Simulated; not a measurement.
# Sn3Br: one candidate of a structure search

Aim: relax a trial structure of Sn3Br and see where it ends.

Computed with an electronic-structure code (DFT PBE, scalar-relativistic, plane waves, PAW, unless a step's input says otherwise).

## Step 1: Starting point

It takes space group Pm-3m (No. 221, cubic). The conventional cell has a = 5.192 Å, b = 5.192 Å, c = 5.192 Å, α = 90.00°, β = 90.00°, γ = 90.00°. Sn (site symmetry 4/mmm) has 2 Br at 2.60 Å as nearest neighbours. Around Br (site symmetry m-3m) lie 6 Sn at 2.60 Å.

Structure file:

```cif
data_structure
_symmetry_space_group_name_H-M 'Pm-3m'
_symmetry_Int_Tables_number 221
_cell_length_a 5.1923
_cell_length_b 5.1923
_cell_length_c 5.1923
_cell_angle_alpha 90.000
_cell_angle_beta 90.000
_cell_angle_gamma 90.000
_cell_volume 139.98
loop_
_atom_site_label
_atom_site_type_symbol
_atom_site_symmetry_multiplicity
_atom_site_Wyckoff_symbol
_atom_site_fract_x
_atom_site_fract_y
_atom_site_fract_z
_atom_site_occupancy
Sn1 Sn 3 d 0.50000 0.00000 0.00000 1
Br1 Br 1 a 0.00000 0.00000 0.00000 1
```

A structure generator made this guess: species swapped into a database cell of ReO3 (Pm-3m, No. 221), with Br on the Re sites and Sn on the O sites. Its size is a rough estimate.

## Step 2: The guess as it stands, on a coarse mesh

input.yaml reads:

```yaml
crystal:
  lattice:
    - [5.19229641, 0.0, 0.0]
    - [0.0, 5.19229641, 0.0]
    - [0.0, 0.0, 5.19229641]
  atoms:
    - { symbol: Sn, position: [0.5, 0.0, 0.0] }
    - { symbol: Sn, position: [0.0, 0.5, 0.0] }
    - { symbol: Sn, position: [0.0, 0.0, 0.5] }
    - { symbol: Br, position: [0.0, 0.0, 0.0] }
basis:
  ecutwfc: 420
kpoints:
  mp_grid: { grid: [4, 4, 4] }
hamiltonian:
  xc: pbe
scf:
  occupations: { method: gaussian, width: 0.1 }
  lower_state_search: "off"
output:
  forces: true
  stress: true
  eigenvalues: true
```

On the command line:

```bash
> dft run input.yaml --threads 1 --pin off --max-ram 2560MiB --backend cpu --events-out ev --progress --plain --runs-dir out
```

What it wrote, cut to the lines that bear on the results:

```text
[...]
SCF converged after 7 iterations
Free energy (F): -20850.839291 eV
[...]
E sigma→0 (E₀):  -20850.830664 eV
Entropy (-TS):   -0.017255 eV (-4.314 meV/atom)
Fermi energy:    6.963001 eV
[...]
--- Forces (eV/Å), atoms counted from 1 ---
  atom   1  Sn     0.00000000    -0.00000000     0.00000000
  atom   2  Sn     0.00000000     0.00000000     0.00000000
  atom   3  Sn     0.00000000    -0.00000000     0.00000000
  atom   4  Br     0.00000000    -0.00000000    -0.00000000
[...]
--- Stress (GPa, compression-positive) ---
       12.116965       0.000000       0.000000
        0.000000      12.116965       0.000000
       -0.000000       0.000000      12.116965
  P = ⅓ Tr σ = 12.1170 GPa (121.170 kbar)
--- Band table (eV; the first three rows and the last of 10) ---
[...]
```

Run time: 1.4 s. Hardware: 1 thread of Intel Xeon 6975P-C (Granite Rapids), shared host; peak memory 0.4 GiB.

From the probe: pressure 12.1 GPa, largest force 0.00 eV/Å, gap on this mesh none (metal). A cheap, loose relaxation comes first.

## Step 3: Rough relaxation on the coarse mesh

Edit input.yaml of step 2 so:

```diff
@@ -23 +23,6 @@
   eigenvalues: true
+relax:
+  adjacent_minimum: "off"
+  f_tol: 0.04
+  max_steps: 70
+  cell: { stress_tol: 0.4 }
```

On the command line:

```bash
> dft run input.yaml --threads 1 --pin off --max-ram 2560MiB --backend cpu --events-out ev --progress --plain --runs-dir out
```

What it wrote:

```text
Warning: RAYON_NUM_THREADS=1 ignored (pool sized by the plan → 1); use --threads N
Engine: dft, x86_64-unknown-linux-gnu
Pseudopotentials: kind: paw
Pseudopotential: Sn, paw, valence charge 14, recommended cutoff 420 eV (normal), Sn.paw
Pseudopotential: Br, paw, valence charge 7, recommended cutoff 420 eV (normal), Br.paw
Functional definition: PBE
  parameter kappa = 0.804
  parameter beta = 0.06672455060314922
  exchange = pbe_x(kappa = kappa, mu = beta*pi^2/3)
  correlation = pbe_c(beta = beta)
Crystal: 4 atoms, lattice volume = 139.984 Å³
Basis set: ecut = 420 eV, 2777 PW (Γ), exchange–correlation on 72×72×72 points (8 copies of the dense FFT grid, shifted against one another)
Bands: 30, of which v1, the nominal top of the filled ones, is band 25 counted from 1 (24 counted from 0)
Symmetry: 48 space group operations
Space group: Pm-3m (ITA 221), of the structure as read, at distance tolerance 5.2e-5 Å
k-points: 10 of 64
Non-local potential: Sn, projectors of the file, l = 0: 2, l = 1: 2, l = 2: 2, l = 3: 2
Non-local potential: Br, projectors of the file, l = 0: 2, l = 1: 2, l = 2: 2
PAW form: soft (Blöchl's): semilocal exchange-correlation on the pseudo side does not see the compensation charge
PAW one-centre angular grid: Sn, 590 points (default); XC on 64 Gauss nodes
PAW one-centre angular grid: Br, 110 points (default); XC on 64 Gauss nodes
Initial density: superposition of atomic densities (neutral atoms: chi_scale 0, normalization atom), corrected by the library's trained network
Initial wavefunctions: pseudopotential atomic-orbital guess
Functional: x = pbe(κ = 0.804, μ = 0.2195149727645171), c = pbe(β = 0.06672455060314922)
SCF iter   1: F=—  HF=-20850.888970 eV  |F-HF|=—  |Δ(HF+E_count)|=         —  Δρ=5.30e-3  dr2=1.52e-1  ethr=1.77e-3  ⟨swp⟩=7.6  Hψ=1409  notcnv=0
preconditioner: auto → LDOS  [insulator: Δε(μ)=0.193 eV  Ē_g=17.928 eV  σ=0.100 eV  W_gap=0.63  n_scr=26 (ndim 8)  ℏωp=22.0 eV  f_vac=0.092  D(μ)=3.37/eV (n_scr^D=18)  ε∞_Penn≈2.5  β→1.0]
SCF iter   2: F=—  HF=-20850.840813 eV  |F-HF|=—  |Δ(HF+E_count)|=   4.82e-2  Δρ=1.82e-3  dr2=1.32e-2  ethr=3.09e-4  ⟨swp⟩=2.0  Hψ=481  notcnv=0  defer=4
SCF iter   3: F=—  HF=-20850.839252 eV  |F-HF|=—  |Δ(HF+E_count)|=   1.56e-3  Δρ=4.15e-4  dr2=2.12e-4  ethr=2.70e-5  ⟨swp⟩=2.0  Hψ=382  notcnv=0  defer=4
SCF iter   4: F=—  HF=-20850.839326 eV  |F-HF|=—  |Δ(HF+E_count)|=   7.38e-5  Δρ=2.20e-4  dr2=6.02e-5  ethr=4.34e-7  ⟨swp⟩=2.0  Hψ=543  notcnv=0  defer=4
SCF iter   5: F=—  HF=-20850.839290 eV  |F-HF|=—  |Δ(HF+E_count)|=   3.59e-5  Δρ=3.42e-5  dr2=1.71e-6  ethr=1.23e-7  ⟨swp⟩=2.0  Hψ=541  notcnv=0  defer=4
SCF iter   6: F=—  HF=-20850.839291 eV  |F-HF|=—  |Δ(HF+E_count)|=   1.18e-6  Δρ=7.78e-6  dr2=1.61e-7  ethr=2.04e-10  ⟨swp⟩=9.7  Hψ=1520  notcnv=0
SCF iter   7: F=-20850.839291 eV  HF=-20850.839291 eV  |F-HF|=3.85e-9  |Δ(HF+E_count)|=   3.03e-8  Δρ=2.13e-6  dr2=9.37e-9  ethr=2.04e-10  ⟨swp⟩=5.1  Hψ=1019  notcnv=0
SCF 1 converged in 7 iterations: F = -20850.839291 eV  dr2 = 9.37e-9
relax step   1: F+E_penalty+E_count = -20850.83929145 eV  Δ(F+E_penalty+E_count) = +0.000e0 eV  max|allowed force component| = 3.300e-29 eV/Å  Δτ_max = 0.0000 Å  P = +12.117 GPa  Ω = 139.984 Å³  (7 SCF iters, dr2 threshold 1.00e-7 eV, accepted)
Crystal: 4 atoms, lattice volume = 161.471 Å³
Basis set: ecut = 420 eV, 3119 PW (Γ), exchange–correlation on 72×72×72 points (8 copies of the dense FFT grid, shifted against one another)
Initial density: handed on by an earlier stage of this run
Initial wavefunctions: those handed on with the density
iter 1 solved again at ethr=1.88e-5 eV; its pass at ethr=3.10e-3 eV (dr2=9.20e-3 eV) is discarded
SCF iter   1: F=—  HF=-20851.918518 eV  |F-HF|=—  |Δ(HF+E_count)|=         —  Δρ=1.63e-3  dr2=8.58e-3  ethr=1.88e-5  ⟨swp⟩=1.9  Hψ=1915  notcnv=0
preconditioner: auto → LDOS  [metal: Δε(μ)=0.100 eV  Ē_g=6.521 eV  σ=0.100 eV  W_gap=0.49  n_scr=26 (ndim 8)  ℏωp=12.0 eV  f_vac=0.122  D(μ)=5.19/eV (n_scr^D=32)  β→1.0]
SCF iter   2: F=—  HF=-20851.916759 eV  |F-HF|=—  |Δ(HF+E_count)|=   1.76e-3  Δρ=5.26e-4  dr2=1.15e-3  ethr=1.75e-5  ⟨swp⟩=2.0  Hψ=360  notcnv=0
SCF iter   3: F=—  HF=-20851.916669 eV  |F-HF|=—  |Δ(HF+E_count)|=   8.97e-5  Δρ=2.18e-4  dr2=1.14e-4  ethr=2.35e-6  ⟨swp⟩=2.7  Hψ=534  notcnv=0
SCF iter   4: F=—  HF=-20851.916718 eV  |F-HF|=—  |Δ(HF+E_count)|=   4.90e-5  Δρ=1.14e-4  dr2=1.56e-5  ethr=2.33e-7  ⟨swp⟩=2.0  Hψ=547  notcnv=0
SCF iter   5: F=-20851.916710 eV  HF=-20851.916710 eV  |F-HF|=2.50e-7  |Δ(HF+E_count)|=   8.73e-6  Δρ=9.64e-6  dr2=1.34e-7  ethr=8.16e-10  ⟨swp⟩=6.1  Hψ=1718  notcnv=0
SCF 2 converged in 5 iterations: F = -20851.916710 eV  dr2 = 1.34e-7
relax step   2: F+E_penalty+E_count = -20851.91670984 eV  Δ(F+E_penalty+E_count) = -1.077e0 eV  max|allowed force component| = 9.335e-30 eV/Å  Δτ_max = 0.0000 Å  P = +4.841 GPa  Ω = 161.471 Å³  energy of the carried Pulay correction = -4.147e-3 eV  (5 SCF iters, dr2 threshold 4.00e-7 eV, accepted)
Crystal: 4 atoms, lattice volume = 179.775 Å³
Basis set: ecut = 420 eV, 3431 PW (Γ), exchange–correlation on 72×72×72 points (8 copies of the dense FFT grid, shifted against one another)
iter 1 solved again at ethr=5.94e-5 eV; its pass at ethr=3.10e-3 eV (dr2=2.91e-2 eV) is discarded
SCF iter   1: F=—  HF=-20852.265622 eV  |F-HF|=—  |Δ(HF+E_count)|=         —  Δρ=1.93e-3  dr2=2.78e-2  ethr=5.94e-5  ⟨swp⟩=1.0  Hψ=1765  notcnv=0
preconditioner: auto → LDOS  [metal: Δε(μ)=0.018 eV  Ē_g=6.187 eV  σ=0.100 eV  W_gap=0.10  n_scr=26 (ndim 8)  ℏωp=11.4 eV  f_vac=0.134  D(μ)=7.57/eV (n_scr^D=80)  β→1.0]
SCF iter   2: F=—  HF=-20852.258232 eV  |F-HF|=—  |Δ(HF+E_count)|=   7.39e-3  Δρ=1.00e-3  dr2=5.40e-3  ethr=5.67e-5  ⟨swp⟩=2.0  Hψ=348  notcnv=0
SCF iter   3: F=—  HF=-20852.257655 eV  |F-HF|=—  |Δ(HF+E_count)|=   5.77e-4  Δρ=2.91e-4  dr2=1.70e-4  ethr=1.10e-5  ⟨swp⟩=2.0  Hψ=370  notcnv=0
SCF iter   4: F=—  HF=-20852.257779 eV  |F-HF|=—  |Δ(HF+E_count)|=   1.24e-4  Δρ=1.38e-4  dr2=2.30e-5  ethr=3.48e-7  ⟨swp⟩=2.0  Hψ=550  notcnv=0
SCF iter   5: F=—  HF=-20852.257770 eV  |F-HF|=—  |Δ(HF+E_count)|=   8.85e-6  Δρ=2.21e-5  dr2=6.35e-7  ethr=4.70e-8  ⟨swp⟩=2.0  Hψ=548  notcnv=0
SCF iter   6: F=-20852.257771 eV  HF=-20852.257771 eV  |F-HF|=8.04e-8  |Δ(HF+E_count)|=   6.49e-7  Δρ=4.78e-6  dr2=2.76e-8  ethr=8.16e-10  ⟨swp⟩=7.6  Hψ=1287  notcnv=0
SCF 3 converged in 6 iterations: F = -20852.257771 eV  dr2 = 2.76e-8
relax step   3: F+E_penalty+E_count = -20852.25777101 eV  Δ(F+E_penalty+E_count) = -3.411e-1 eV  max|allowed force component| = 1.045e-29 eV/Å  Δτ_max = 0.0000 Å  P = +1.538 GPa  Ω = 179.775 Å³  energy of the carried Pulay correction = -7.245e-3 eV  (6 SCF iters, dr2 threshold 4.00e-7 eV, accepted)
Crystal: 4 atoms, lattice volume = 191.309 Å³
Basis set: ecut = 420 eV, 3743 PW (Γ), exchange–correlation on 72×72×72 points (8 copies of the dense FFT grid, shifted against one another)
iter 1 solved again at ethr=4.18e-5 eV; its pass at ethr=3.10e-3 eV (dr2=2.05e-2 eV) is discarded
SCF iter   1: F=—  HF=-20852.322989 eV  |F-HF|=—  |Δ(HF+E_count)|=         —  Δρ=1.52e-3  dr2=1.92e-2  ethr=4.18e-5  ⟨swp⟩=2.0  Hψ=1697  notcnv=0
preconditioner: auto → LDOS  [metal: Δε(μ)=0.069 eV  Ē_g=6.024 eV  σ=0.100 eV  W_gap=0.37  n_scr=26 (ndim 8)  ℏωp=11.1 eV  f_vac=0.147  D(μ)=7.29/eV (n_scr^D=56)  β→1.0]
SCF iter   2: F=—  HF=-20852.317327 eV  |F-HF|=—  |Δ(HF+E_count)|=   5.66e-3  Δρ=6.53e-4  dr2=2.80e-3  ethr=3.92e-5  ⟨swp⟩=2.0  Hψ=357  notcnv=0
SCF iter   3: F=—  HF=-20852.316993 eV  |F-HF|=—  |Δ(HF+E_count)|=   3.34e-4  Δρ=1.68e-4  dr2=7.39e-5  ethr=5.72e-6  ⟨swp⟩=2.0  Hψ=370  notcnv=0
SCF iter   4: F=—  HF=-20852.317093 eV  |F-HF|=—  |Δ(HF+E_count)|=   9.99e-5  Δρ=9.51e-5  dr2=1.23e-5  ethr=1.51e-7  ⟨swp⟩=2.0  Hψ=557  notcnv=0
SCF iter   5: F=-20852.317087 eV  HF=-20852.317087 eV  |F-HF|=5.36e-7  |Δ(HF+E_count)|=   5.84e-6  Δρ=1.46e-5  dr2=3.45e-7  ethr=8.16e-10  ⟨swp⟩=6.2  Hψ=1754  notcnv=0
SCF 4 converged in 5 iterations: F = -20852.317087 eV  dr2 = 3.45e-7
relax step   4: F+E_penalty+E_count = -20852.31708725 eV  Δ(F+E_penalty+E_count) = -5.932e-2 eV  max|allowed force component| = 2.597e-29 eV/Å  Δτ_max = 0.0000 Å  P = +0.213 GPa  Ω = 191.309 Å³  energy of the carried Pulay correction = -9.024e-3 eV  (5 SCF iters, dr2 threshold 4.00e-7 eV, accepted)
Basis set: ecut = 420 eV, 3743 PW (Γ), exchange–correlation on 80×80×80 points (8 copies of the dense FFT grid, shifted against one another)
Initial wavefunctions: pseudopotential atomic-orbital guess (no wavefunctions were taken with the density)
iter 1 solved again at ethr=6.55e-7 eV; its pass at ethr=3.10e-3 eV (dr2=3.21e-4 eV) is discarded
SCF iter   1: F=—  HF=-20852.327984 eV  |F-HF|=—  |Δ(HF+E_count)|=         —  Δρ=1.29e-4  dr2=6.62e-6  ethr=6.55e-7  ⟨swp⟩=3.3  Hψ=2135  notcnv=0
preconditioner: auto → LDOS  [metal: Δε(μ)=0.033 eV  Ē_g=5.993 eV  σ=0.100 eV  W_gap=0.18  n_scr=26 (ndim 8)  ℏωp=11.1 eV  f_vac=0.146  D(μ)=8.02/eV (n_scr^D=80)  β→1.0]
SCF iter   2: F=—  HF=-20852.328021 eV  |F-HF|=—  |Δ(HF+E_count)|=   3.62e-5  Δρ=1.35e-5  dr2=3.33e-7  ethr=1.35e-8  ⟨swp⟩=2.0  Hψ=558  notcnv=0
SCF iter   3: F=—  HF=-20852.328022 eV  |F-HF|=—  |Δ(HF+E_count)|=   1.96e-6  Δρ=6.49e-6  dr2=1.25e-7  ethr=6.80e-10  ⟨swp⟩=2.0  Hψ=551  notcnv=0
SCF iter   4: F=—  HF=-20852.328022 eV  |F-HF|=—  |Δ(HF+E_count)|=   1.68e-8  Δρ=2.46e-6  dr2=2.85e-8  ethr=2.56e-10  ⟨swp⟩=2.0  Hψ=547  notcnv=0
SCF iter   5: F=-20852.328022 eV  HF=-20852.328022 eV  |F-HF|=2.95e-10  |Δ(HF+E_count)|=   4.54e-9  Δρ=7.33e-7  dr2=2.36e-9  ethr=5.22e-12  ⟨swp⟩=4.0  Hψ=1311  notcnv=0
SCF 5 converged in 5 iterations: F = -20852.328022 eV  dr2 = 2.36e-9
relax step   5: F+E_penalty+E_count = -20852.32802246 eV  Δ(F+E_penalty+E_count) = -1.094e-2 eV  max|allowed force component| = 1.267e-29 eV/Å  Δτ_max = 0.0000 Å  P = +0.292 GPa  Ω = 191.309 Å³  stress off target by 2.92e-1 GPa  SCF on the basis re-selected at this cell (its energy is not comparable with the rows above)  (5 SCF iters)
basis re-selected at this cell: Δ(F+E_penalty+E_count) = -1.094e-2 eV, ΔP = +0.080 GPa vs the last step (what re-selecting the basis moved, of the pressure what is left beyond the Pulay correction that the steps carried, after the strain that the cell walked since its last selection, with what the two solves' SCF thresholds leave and, on support functions, any second-order correction that the steps lacked; it is no measure of the basis error at this ecutwfc). The dense FFT grid was sized anew with the basis: this SCF ran on 40×40×40 points, the steps before it on 36×36×36, so part of this shift can come from that change (see relax.cell in the input reference). This SCF's stress stands 2.92e-1 GPa from its target on what of the cell is left free (relax.cell.stress_tol is 4.00e-1 GPa) and its largest allowed force component is 1.27e-29 eV/Å (relax.f_tol is 4.00e-2 eV/Å): within both
SCF converged after 5 iterations
Free energy (F): -20852.328022 eV
Harris-Foulkes:  -20852.328022 eV  (|F-HF|=2.95e-10)
Internal energy: -20852.287888 eV  (E = F + TS)
E sigma→0 (E₀):  -20852.307955 eV
Entropy (-TS):   -0.040134 eV (-10.034 meV/atom)
Fermi energy:    4.097029 eV
--- Per-component energies (eV) ---
  E_band       = -577.066097
  E_kinetic    = 684.822555
  E_local      = -4752.369760  (includes V_loc(G=0)·N_el)
  E_nonlocal   = -28.392380
  E_hartree    = 2483.048357
  E_xc         = -1409.025592
  E_vxc        = -386.224247  (∫ρ·V_xc dr)
  E_paw        = -14645.575990  (= ΣΔE_a)
  E_vpaw       = -1060.997097  (= ΣTr[D̂ρ^β])
  E_aug_tail   = -0.000001  (compensation charges beyond the density's cutoff)
  E_ewald      = -3184.795078
  E_smearing   = -0.040134  (= −TS)
  E_closure    = 0.000000  (closes the sum)
  Σ components = -20852.328022   (vs F -20852.328022, Δ=0.00e0)
--- Forces (eV/Å), atoms counted from 1 ---
  atom   1  Sn     0.00000000     0.00000000     0.00000000
  atom   2  Sn     0.00000000     0.00000000     0.00000000
  atom   3  Sn     0.00000000    -0.00000000     0.00000000
  atom   4  Br    -0.00000000     0.00000000    -0.00000000
  max |Σ_I F_I| component: 1.66e-29 eV/Å
--- Stress (GPa, compression-positive) ---
        0.292340      -0.000000       0.000000
       -0.000000       0.292340      -0.000000
        0.000000      -0.000000       0.292340
  P = ⅓ Tr σ = 0.2923 GPa (2.923 kbar)
--- Band table (eV; the first three rows and the last of 10) ---
  k-point 0: bands = ["-18.1740", "-18.0885", "-18.0885", "-18.0563", "-18.0563", "-18.0563", "-18.0235", "-18.0235", "-18.0235", "-17.9364", "-17.9364", "-17.9310", "-17.9310", "-17.9310", "-17.9206", "-13.3786", "-3.2439", "-2.5577", "-2.5577", "-2.5577", "-2.3431", "-2.3431", "4.2942", "4.2942", "4.2942", "5.0817", "5.0817", "5.0817", "7.6041", "8.1688"]
  k-point 1: bands = ["-18.1614", "-18.0939", "-18.0885", "-18.0563", "-18.0517", "-18.0517", "-18.0285", "-18.0285", "-18.0236", "-17.9363", "-17.9344", "-17.9311", "-17.9311", "-17.9311", "-17.9225", "-13.3902", "-3.9484", "-2.9350", "-2.5224", "-2.5224", "-2.3226", "-0.5702", "3.9415", "4.1334", "4.1334", "4.7008", "4.7954", "4.7954", "6.5661", "8.2737"]
  k-point 2: bands = ["-18.1459", "-18.1022", "-18.0885", "-18.0562", "-18.0403", "-18.0403", "-18.0401", "-18.0401", "-18.0236", "-17.9362", "-17.9311", "-17.9311", "-17.9311", "-17.9311", "-17.9257", "-13.4019", "-4.3629", "-2.9358", "-2.4861", "-2.4861", "-2.3016", "0.9517", "3.8123", "3.8918", "3.8918", "4.3991", "4.4662", "4.7072", "4.7072", "8.3878"]
  k-point 9: bands = ["-18.1042", "-18.1042", "-18.1042", "-18.0422", "-18.0422", "-18.0422", "-18.0375", "-18.0375", "-18.0375", "-17.9369", "-17.9297", "-17.9297", "-17.9297", "-17.9283", "-17.9283", "-13.4518", "-4.2247", "-4.2247", "-4.2247", "1.0388", "1.0388", "1.0388", "2.2205", "2.2205", "2.2205", "3.6523", "4.9439", "4.9439", "6.8298", "6.8298"]
--- Relaxed structure (4 steps of the walk, 4 accepted, 1 SCFs on fresh bases) ---
  F+E_penalty+E_count = -20852.32802246 eV   max|allowed force component| = 1.267e-29 eV/Å   (the final SCF, on the basis selected at the relaxed cell)
  cell:  # Å, volume = 191.3085 Å³
    - [5.76206450526822, 4.63025657463098e-33, -5.135813185032629e-34]
    - [4.63025657463098e-33, 5.76206450526822, -2.0543252740130515e-33]
    - [-5.135813185032629e-34, -2.0543252740130515e-33, 5.76206450526822]
  atoms:
    - { symbol: Sn, position: [0.5, 2.149214687028225e-36, -1.8111359706727974e-38] }
    - { symbol: Sn, position: [-2.988374354093702e-36, 0.5, 6.037119917263596e-39] }
    - { symbol: Sn, position: [-2.7710380374891372e-36, 7.486028685229742e-37, 0.5] }
    - { symbol: Br, position: [5.6809298332068925e-36, -3.38078714817174e-36, 1.9922495692027334e-37] }
```

Wall time 7.9 s (1 thread of Intel Xeon 6975P-C (Granite Rapids), shared host); peak memory 0.46 GiB.

Step by step:

```
step  energy from step 1 (eV/cell)  largest force component (eV/Å)  pressure (GPa)  volume (Å³)
   1                        0.0000                          0.0000           12.12       139.98
   2                       -1.0774                          0.0000            4.84       161.47
   3                       -1.4185                          0.0000            1.54       179.78
   4                       -1.4778                          0.0000            0.21       191.31
   5                       -1.4887                          0.0000            0.29       191.31
```

Step 1 is the start. Step 5 repeats the geometry before it on a plane-wave basis chosen anew for that cell, so its energy need not be comparable with the rows above.

|  | before | after | change |
| --- | --- | --- | --- |
| a (Å) | 5.192 | 5.762 | +11.0 % |
| b (Å) | 5.192 | 5.762 | +11.0 % |
| c (Å) | 5.192 | 5.762 | +11.0 % |
| volume (Å³/atom) | 35.00 | 47.83 | +36.7 % |
| shortest distance (Å) | 2.596 | 2.881 | +11.0 % |
| space group (0.01 Å) | Pm-3m | Pm-3m | same |

The run keeps the 48 symmetry operations of the start, so it could not have lowered the symmetry.

(Part 1 of 2 ends here.)
